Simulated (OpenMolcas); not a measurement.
# A workflow on NBrO (nitrosyl bromide)

Aim: a single-point energy (singlet NBrO, HF/ANO-RCC-MB), then a single-point energy (singlet NBrO, CASSCF(18,12)/ANO-RCC-VQZP), then a single-point energy (singlet NBrO, CASPT2(18,12)/ANO-RCC-VQZP), then a single-point energy (doublet NBrO+, CASPT2(17,12)/ANO-RCC-VQZP) of BrNO. 

The calculation is run with OpenMolcas 26.06.

**1. The structure to begin with**

The species is NBrO (3 atoms), meant as a singlet with charge 0. SMILES: `O=NBr`. Geometry: relaxed at GFN2-xTB.

Bond lengths: O1–N2 1.157 Å, N2–Br3 1.983 Å. Angles: O1–N2–Br3 116.9°.

**2. The energy at HF/ANO-RCC-MB (DKH2) (run 1)**

The input, step1.inp:

```
>>> EXPORT MOLCAS_PRINT=2

&GATEWAY
  COORD
  3
  angstrom
  O        0.940720      -0.638530       0.448830
  N       -0.074760      -0.582070      -0.103500
  Br      -0.865960       1.220600      -0.345330
  BASIS=ANO-RCC-MB
  GROUP=NoSym

&SEWARD

&SCF
  PRORBITALS=0
```

Command:

```console
export MOLCAS_MEM=1860
pymolcas step1.inp > step1.log
```

Log:

```text
--- Start Module: gateway ---
[...]
--- Stop Module: gateway /rc=_RC_ALL_IS_WELL_ ---
--- Start Module: seward ---
[...]
      Basis functions           28
--- Stop Module: seward /rc=_RC_ALL_IS_WELL_ ---
[...]
--- Start Module: scf ---
[...]
       Convergence after  14 Iterations
[...]
::    Total SCF energy                              -2733.4318698833
[...]
      Total spin, S                                     0.0000000000
[...]
      Total electronic charge=   50.000000
      Total            charge=   -0.000000
[...]
      Dipole Moment (debye):
      Origin of the operator (angstrom)=   -0.4989    0.7158   -0.1976
                   X= -1.9989E-01               Y=  3.7518E-03               Z= -1.0951E-01           Total=  2.2796E-01
      Quadrupole Moment (debye*angstrom):
[...]
--- Stop Module: scf /rc=_RC_ALL_IS_WELL_ ---
[...]
```

Wall time 3.3 s (1 thread of Arm Neoverse V1, shared host); peak memory 0.38 GiB.

**3. A single-point energy at CASSCF(18,12)/ANO-RCC-VQZP (DKH2, RICD fitting) (run 2)**

The input, step2.inp:

```
>>> EXPORT MOLCAS_PRINT=2
&gateway
coord
3
angstrom
O        0.940720      -0.638530       0.448830
N       -0.074760      -0.582070      -0.103500
Br      -0.865960       1.220600      -0.345330
basis=ANO-RCC-MB
group=NoSym
&seward
&rasscf
fileorb=$CurrDir/step1.ScfOrb
spin=1
nactel=18 0 0
inactive=16
ras2=12
orblisting=Nothing
>>> COPY $Project.RunFile RUNFIL1
>>> COPY $Project.RasOrb INPORB
&gateway
coord
3
angstrom
O        0.940720      -0.638530       0.448830
N       -0.074760      -0.582070      -0.103500
Br      -0.865960       1.220600      -0.345330
basis=ANO-RCC-VQZP
group=NoSym
ricd
&seward
>>> COPY $Project.RunFile RUNFIL2
&expbas
&rasscf
fileorb=$Project.ExpOrb
spin=1
nactel=18 0 0
inactive=16
ras2=12
orblisting=Nothing
```

Command:

```console
export MOLCAS_MEM=1860
pymolcas step2.inp > step2.log
```

Log:

```text
--- Start Module: gateway ---
[...]
--- Stop Module: gateway /rc=_RC_ALL_IS_WELL_ ---
[...]
      Basis functions           28
[...]
      Number of active orbitals                 12
[...]
      Spin quantum number                      0.0
[...]
      Active orbitals                           12
[...]
      Number of CSFs                         15730
[...]
      Number of root(s) required                 1
[...]
      Convergence after  6 iterations
[...]
      printout of CI-coefficients larger than  0.05 for root  1
      energy=   -2733.597373
      conf/sym  111111111111     Coeff  Weight
             1  222222222000  -0.92799 0.86116
            15  2222222udud0  -0.07429 0.00552
            20  2222222uudd0   0.10214 0.01043
            31  222222220020   0.20990 0.04406
            37  2222222u0d20   0.05567 0.00310
          1436  222220222200   0.15059 0.02268
[...]
      Natural orbitals and occupation numbers for root  1
      sym 1:   1.997804   1.999558   1.989694   1.971552   1.974299   1.920689   1.999359   1.975931   1.876347   0.115452
               0.150520   0.028793
[...]
::    RASSCF root number  1 Total energy:  -2733.59737280
[...]
      Basis functions          178
[...]
--- Start Module: expbas ---
[...]
--- Stop Module: expbas /rc=_RC_ALL_IS_WELL_ ---
--- Start Module: rasscf ---
[...]
      Convergence after 11 iterations
[...]
      Natural orbitals and occupation numbers for root  1
      sym 1:   1.997750   1.999641   1.992370   1.971456   1.974071   1.926485   1.999686   1.989339   1.926105   0.091288
               0.102942   0.028868
[...]
::    RASSCF root number  1 Total energy:  -2733.83123543
[...]
      Total electronic charge=   50.000000
      Total            charge=   -0.000000
[...]
      Dipole Moment (debye):
      Origin of the operator (angstrom)=   -0.4989    0.7158   -0.1976
                   X=  8.3321E-01               Y= -1.1007E+00               Z=  3.4018E-01           Total=  1.4218E+00
      Quadrupole Moment (debye*angstrom):
[...]
--- Stop Module: rasscf /rc=_RC_ALL_IS_WELL_ ---
[...]
```

It took 79 s on 1 thread of Arm Neoverse V1, shared host; peak memory 0.38 GiB.

Run 3 isn't shown in full; the table further down has it.

**4. The doublet cation: the energy at CASPT2(17,12)/ANO-RCC-VQZP (DKH2, RICD fitting, ipea shift 0.25 Eh, pt2 variant SS) (run 4)**

The input, step4.input:

```
&GATEWAY
 Coord
 3
 angstrom
 O        0.940720      -0.638530       0.448830
 N       -0.074760      -0.582070      -0.103500
 Br      -0.865960       1.220600      -0.345330
 Basis=ANO-RCC-VQZP
 Group=NoSym
 RICD

&SEWARD

&RASSCF
 FileOrb=$CurrDir/step2.RasOrb
 Spin=2
 Nactel=17 0 0
 Inactive=16
 Ras2=12
 OrbListing=Nothing

&CASPT2
 Imaginary=0.2
```

Command:

```console
export MOLCAS_MEM=1860
pymolcas step4.input > step4.log
```

Log:

```text
--- Start Module: gateway ---
[...]
--- Stop Module: gateway /rc=_RC_ALL_IS_WELL_ ---
[...]
      Basis functions          178
[...]
--- Start Module: rasscf ---
[...]
      Number of active orbitals                 12
[...]
      Spin quantum number                      0.5
[...]
      Active orbitals                           12
[...]
      Number of CSFs                         56628
[...]
      Number of root(s) required                 1
[...]
      Convergence after 11 iterations
[...]
      printout of CI-coefficients larger than  0.05 for root  1
      energy=   -2733.460283
      conf/sym  111111111111     Coeff  Weight
             2  2222222u2000  -0.94717 0.89714
            22  2222222ud0u0  -0.05446 0.00297
            56  2222222u0020   0.12179 0.01483
           233  22222u2uddu0   0.05130 0.00263
           259  22222u2uudd0  -0.05067 0.00257
          2397  2222202u2200  -0.14467 0.02093
[...]
      Natural orbitals and occupation numbers for root  1
      sym 1:   1.997093   1.999337   1.991659   1.969533   1.974104   1.918905   1.999752   1.001424   1.941653   0.088694
               0.087548   0.030298
[...]
::    RASSCF root number  1 Total energy:  -2733.46028321
[...]
      Total electronic charge=   49.000000
      Total            charge=    1.000000
[...]
      Dipole Moment (debye):
      Origin of the operator (angstrom)=   -0.4989    0.7158   -0.1976
                   X=  1.0834E+00               Y= -1.5135E+00               Z=  4.3351E-01           Total=  1.9111E+00
      Center of Charge (angstrom)
[...]
--- Stop Module: rasscf /rc=_RC_ALL_IS_WELL_ ---
[...]
--- Start Module: caspt2 ---
[...]
      E2 (Variational):          -0.4414804997
      Total energy:           -2733.9017637136
[...]
      Reference weight:           0.89706
[...]
::    CASPT2 Root  1     Total energy:  -2733.90176371
[...]
--- Stop Module: caspt2 /rc=_RC_ALL_IS_WELL_ ---
[...]
```

It took 2.2 min on 1 thread of Arm Neoverse V1, shared host; peak memory 0.67 GiB.

**5. Overview of the runs**

```csv
run,level,integral approximation,active rule,partner,energy (Eh),dipole moment (D) of the reference,wall time
1,HF/ANO-RCC-MB (DKH2),none,–,base,-2733.431870,0.23,3.3 s
2,"CASSCF(18,12)/ANO-RCC-VQZP (DKH2, RICD fitting)",RICD,full valence,base,-2733.831235,1.42,79 s
3,"CASPT2(18,12)/ANO-RCC-VQZP (DKH2, RICD fitting, ipea shift 0.25 Eh, pt2 variant SS)",RICD,full valence,base,-2734.316877,1.42,94 s
4,"CASPT2(17,12)/ANO-RCC-VQZP (DKH2, RICD fitting, ipea shift 0.25 Eh, pt2 variant SS)",RICD,full valence,cation,–,–,2.2 min
```

**6. Outcome**

```
                                                         quantity           value
                  run 3, CASPT2(18,12)/ANO-RCC-VQZP: total energy  -2734.31688 Eh
run 3, CASPT2(18,12)/ANO-RCC-VQZP: dipole moment (CASSCF density)          1.42 D
```

In words: In run 1 the basis is minimal, so the values are rough. All runs together took 5.1 min, the longest 2.2 min. 1 of the 4 runs ended normally but are set aside, since settings or state are in doubt.
